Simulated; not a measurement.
**singlet GaHBrO+: levels of theory compared**

Aim: a comparison of 6 runs (HF/STO-3G, HF/3-21G, B3LYP/6-31G*, r2SCAN/def2-SVPD, revPBE/def2-SVPD, MP2/def2-SVPD) of singlet GaHBrO+. 

Program for the calculation: unnamed code.

30 further runs of the same task are left out: 30 set aside as unsound or not needed. Runs told in other sessions of the task aren't counted.

## (1) The structure to begin with

GaHBrO+: 4 atoms, total charge +1, spin state singlet. As SMILES of the parent species, `[OH][Ga][Br]`. The shape is that of a PBE0-D4/def2-TZVP optimisation. That shape belongs to the parent species and isn't relaxed for this state.

Bond lengths: O1–Ga2 1.795 Å, Ga2–Br3 2.313 Å, O1–H4 0.961 Å. Angles: O1–Ga2–Br3 116.0°, Ga2–O1–H4 114.2°.

## (2) The energy at HF/STO-3G (run 1)

Input file input.yaml:

```yaml
basis:
  gaussian: {orbitals: STO-3G}
crystal:
  periodic: [false, false, false]
  atoms:
    - {symbol: O, position_ang: [-0.945400, 0.045500, -0.527800]}
    - {symbol: Ga, position_ang: [0.607600, 0.441600, 0.280200]}
    - {symbol: Br, position_ang: [1.823300, -1.358700, 1.075700]}
    - {symbol: H, position_ang: [-1.429900, 0.811300, -0.848400]}
total_charge: 1
hamiltonian: {xc: hf}
accuracy: high
output: {orbitals: {seedname: orbitals}}
```

Command:

```
$ dft run input.yaml --threads 1 --pin off --max-ram 2610MiB --events-out events.jsonl --progress --plain --runs-dir runs
```

The log of the run:

```text
Warning: RAYON_NUM_THREADS=1 ignored (pool sized by the plan → 1); use --threads N
Functional definition: HF
  name "HF"
  exchange = exact_x
  correlation = 0
594 factors; integrals over basis functions are off by at most 3.1e-8 eV
mean field evaluation 1: about -122981.9898 eV, gradient 4.3e1 eV
mean field evaluation 2: about -122982.0525 eV, gradient 4.3e1 eV
mean field evaluation 4: about -122989.7283 eV, gradient 4.8e0 eV
mean field evaluation 8: about -122989.8744 eV, gradient 2.3e-1 eV
mean field evaluation 16: about -122989.8739 eV, gradient 2.3e-8 eV
mean field -122989.87391206 eV, -4519.7945007374 hartree, gradient 2.3e-8 eV, S^2 0.000000; 0 other end points of the search recorded, 0 dependent functions left out
reference -122989.87391206 eV, -4519.7945007374 hartree; 37, 37 occupied and 5, 5 virtual orbitals, 594 factors
Total energy: -122989.87391206 eV, -4519.7945007374 hartree
```

It took 0.58 s on 1 thread of Arm Neoverse V1, shared host; peak memory 0.09 GiB.

## (3) A single-point energy at HF/3-21G (run 2)

Input file in.yaml:

```yaml
basis:
  gaussian:
    orbitals: 3-21G-spherical.json
crystal:
  periodic: [false, false, false]
  atoms:
    - {symbol: O, position_ang: [-0.945400, 0.045500, -0.527800]}
    - {symbol: Ga, position_ang: [0.607600, 0.441600, 0.280200]}
    - {symbol: Br, position_ang: [1.823300, -1.358700, 1.075700]}
    - {symbol: H, position_ang: [-1.429900, 0.811300, -0.848400]}
hamiltonian:
  xc: hf
accuracy: high
total_charge: 1
output:
  orbitals: {seedname: orbitals}
```

The basis set 3-21G is read from a file made from the Basis Set Exchange's data (not shown).

Command:

```
$ dft run in.yaml --threads 1 --pin off --max-ram 2610MiB --events-out events.jsonl --progress --plain --runs-dir runs
```

The log of the run:

```text
Warning: RAYON_NUM_THREADS=1 ignored (pool sized by the plan → 1); use --threads N
[... 4 set-up lines as earlier in the session ...]
842 factors; integrals over basis functions are off by at most 1.1e-8 eV
mean field evaluation 1: about -123769.0110 eV, gradient 5.7e1 eV
mean field evaluation 2: about -123769.1006 eV, gradient 5.7e1 eV
mean field evaluation 4: about -123775.6627 eV, gradient 4.4e0 eV
mean field evaluation 8: about -123775.7663 eV, gradient 4.2e-1 eV
mean field evaluation 16: about -123775.7691 eV, gradient 7.1e-7 eV
mean field -123775.76909805 eV, -4548.6756161239 hartree, gradient 2.0e-8 eV, S^2 0.000000; 0 other end points of the search recorded, 0 dependent functions left out
reference -123775.76909805 eV, -4548.6756161239 hartree; 37, 37 occupied and 18, 18 virtual orbitals, 842 factors
Total energy: -123775.76909805 eV, -4548.6756161239 hartree
```

Wall time 0.78 s (1 thread of Arm Neoverse V1, shared host); peak memory 0.12 GiB.

Runs 3 to 4 aren't shown in full; the table further down has their settings and results.

## (4) The energy at revPBE/def2-SVPD (run 5)

Input file job.yaml:

```yaml
crystal:
  periodic: [false, false, false]
  atoms:
    - {symbol: O, position_ang: [-0.945400, 0.045500, -0.527800]}
    - {symbol: Ga, position_ang: [0.607600, 0.441600, 0.280200]}
    - {symbol: Br, position_ang: [1.823300, -1.358700, 1.075700]}
    - {symbol: H, position_ang: [-1.429900, 0.811300, -0.848400]}
basis:
  gaussian:
    orbitals: def2-SVPD
total_charge: 1
hamiltonian:
  xc: {name: revPBE}
accuracy: high
output:
  orbitals: {seedname: orbitals}
```

Command:

```
$ dft run job.yaml --threads 1 --pin off --max-ram 2610MiB --events-out events.jsonl --progress --plain --runs-dir runs
```

The log of the run:

```text
Warning: RAYON_NUM_THREADS=1 ignored (pool sized by the plan → 1); use --threads N
Functional definition: revPBE
  name "revPBE"
  parameter kappa = 1.245
  parameter beta = 0.06672455060314922
  exchange = pbe_x(kappa = kappa, mu = beta*pi^2/3)
  correlation = pbe_c(beta = beta)
1979 factors; integrals over basis functions are off by at most 4.6e-9 eV
mean field evaluation 1: about -124432.6761 eV, gradient 1.0e2 eV
mean field evaluation 2: about -124246.9371 eV, gradient 2.2e2 eV
mean field evaluation 4: about -124445.9944 eV, gradient 5.0e1 eV
mean field evaluation 8: about -124453.5949 eV, gradient 6.2e-1 eV
mean field evaluation 16: about -124453.5943 eV, gradient 5.5e-4 eV
mean field -124453.59430377 eV, -4573.5852329873 hartree, gradient 2.8e-8 eV, S^2 0.000000; 0 other end points of the search recorded, 0 dependent functions left out
reference -124453.59430920 eV, -4573.5852331872 hartree; 37, 37 occupied and 73, 73 virtual orbitals, 1979 factors
Total energy: -124453.59430920 eV, -4573.5852331872 hartree
```

Wall time 8.4 s (1 thread of Arm Neoverse V1, shared host); peak memory 0.27 GiB.

## (5) A single-point energy at MP2/def2-SVPD (run 6)

Input file molecule.yaml:

```yaml
crystal:
  periodic: [false, false, false]
  atoms:
    - {symbol: O, position_ang: [-0.945400, 0.045500, -0.527800]}
    - {symbol: Ga, position_ang: [0.607600, 0.441600, 0.280200]}
    - {symbol: Br, position_ang: [1.823300, -1.358700, 1.075700]}
    - {symbol: H, position_ang: [-1.429900, 0.811300, -0.848400]}
basis:
  gaussian:
    orbitals: def2-SVPD
total_charge: 1
correlation:
  method: mp2
  frozen_orbitals: {Br: 9, Ga: 9, H: 0, O: 1}
accuracy: high
```

Command:

```
$ dft run molecule.yaml --threads 1 --pin off --max-ram 2610MiB --events-out events.jsonl --progress --plain --runs-dir runs
```

The log of the run:

```text
Warning: RAYON_NUM_THREADS=1 ignored (pool sized by the plan → 1); use --threads N
[... 4 set-up lines as earlier in the session ...]
1979 factors; integrals over basis functions are off by at most 4.6e-9 eV
mean field evaluation 1: about -124355.2314 eV, gradient 6.1e1 eV
mean field evaluation 2: about -124355.2726 eV, gradient 6.1e1 eV
mean field evaluation 4: about -124362.6393 eV, gradient 4.7e0 eV
mean field evaluation 8: about -124362.7198 eV, gradient 5.3e-1 eV
mean field evaluation 16: about -124362.7232 eV, gradient 9.1e-7 eV
mean field -124362.72323777 eV, -4570.2457829068 hartree, gradient 2.2e-8 eV, S^2 0.000000; 2 other end points of the search recorded, 0 dependent functions left out
19 core orbitals not correlated: weight in the atoms' cores, before any rotation towards them, 1.000 or more for the frozen orbitals, at most 0.000 for the correlated occupied ones
reference -124362.72323777 eV, -4570.2457829068 hartree; 18, 18 occupied and 73, 73 virtual orbitals, 1979 factors
second order -17.26201420 eV of doubles, -0.00000000 eV of singles
Total energy: -124379.98525197 eV, -4570.8801502280 hartree
```

Run time: 7.8 s. Hardware: 1 thread of Arm Neoverse V1, shared host; peak memory 0.37 GiB.

## (6) All runs side by side

| run | level | Cartesian functions | frozen core orbitals | energy (Eh) | HOMO energy (eV) | LUMO energy (eV) | HOMO–LUMO gap (eV) | wall time |
| --- | --- | --- | --- | --- | --- | --- | --- | --- |
| 1 | HF/STO-3G | no | – | -4519.794501 | -15.27 | -5.25 | 10.02 | 0.58 s |
| 2 | HF/3-21G | no | – | -4548.675616 | -16.99 | -7.80 | 9.19 | 0.78 s |
| 3 | B3LYP/6-31G* (Cartesian functions) | yes | – | -4574.061938 | -14.18 | -11.26 | 2.92 | 7.8 s |
| 4 | r2SCAN/def2-SVPD | no | – | -4573.906429 | -13.56 | -11.73 | 1.83 | 17 s |
| 5 | revPBE/def2-SVPD | no | – | -4573.585233 | -13.19 | -11.67 | 1.52 | 8.4 s |
| 6 | MP2/def2-SVPD | no | 19 | -4570.880150 | – | – | – | 7.8 s |

## (7) What came out

```
                                           quantity           value
                                run 6: total energy  -4570.88015 Eh
run 6: correlation energy (19 core orbitals frozen)      -634.4 mEh
```

Over runs 1, 2, 3, 4, 5 the HOMO–LUMO gap runs from 1.52 eV (revPBE/def2-SVPD) to 10.02 eV (HF/STO-3G). The two ends differ in method and basis. Totals of different functionals can't be ranked against each other. In run 1 the basis is minimal, so the values are rough. All runs together took 42 s, the longest 17 s.
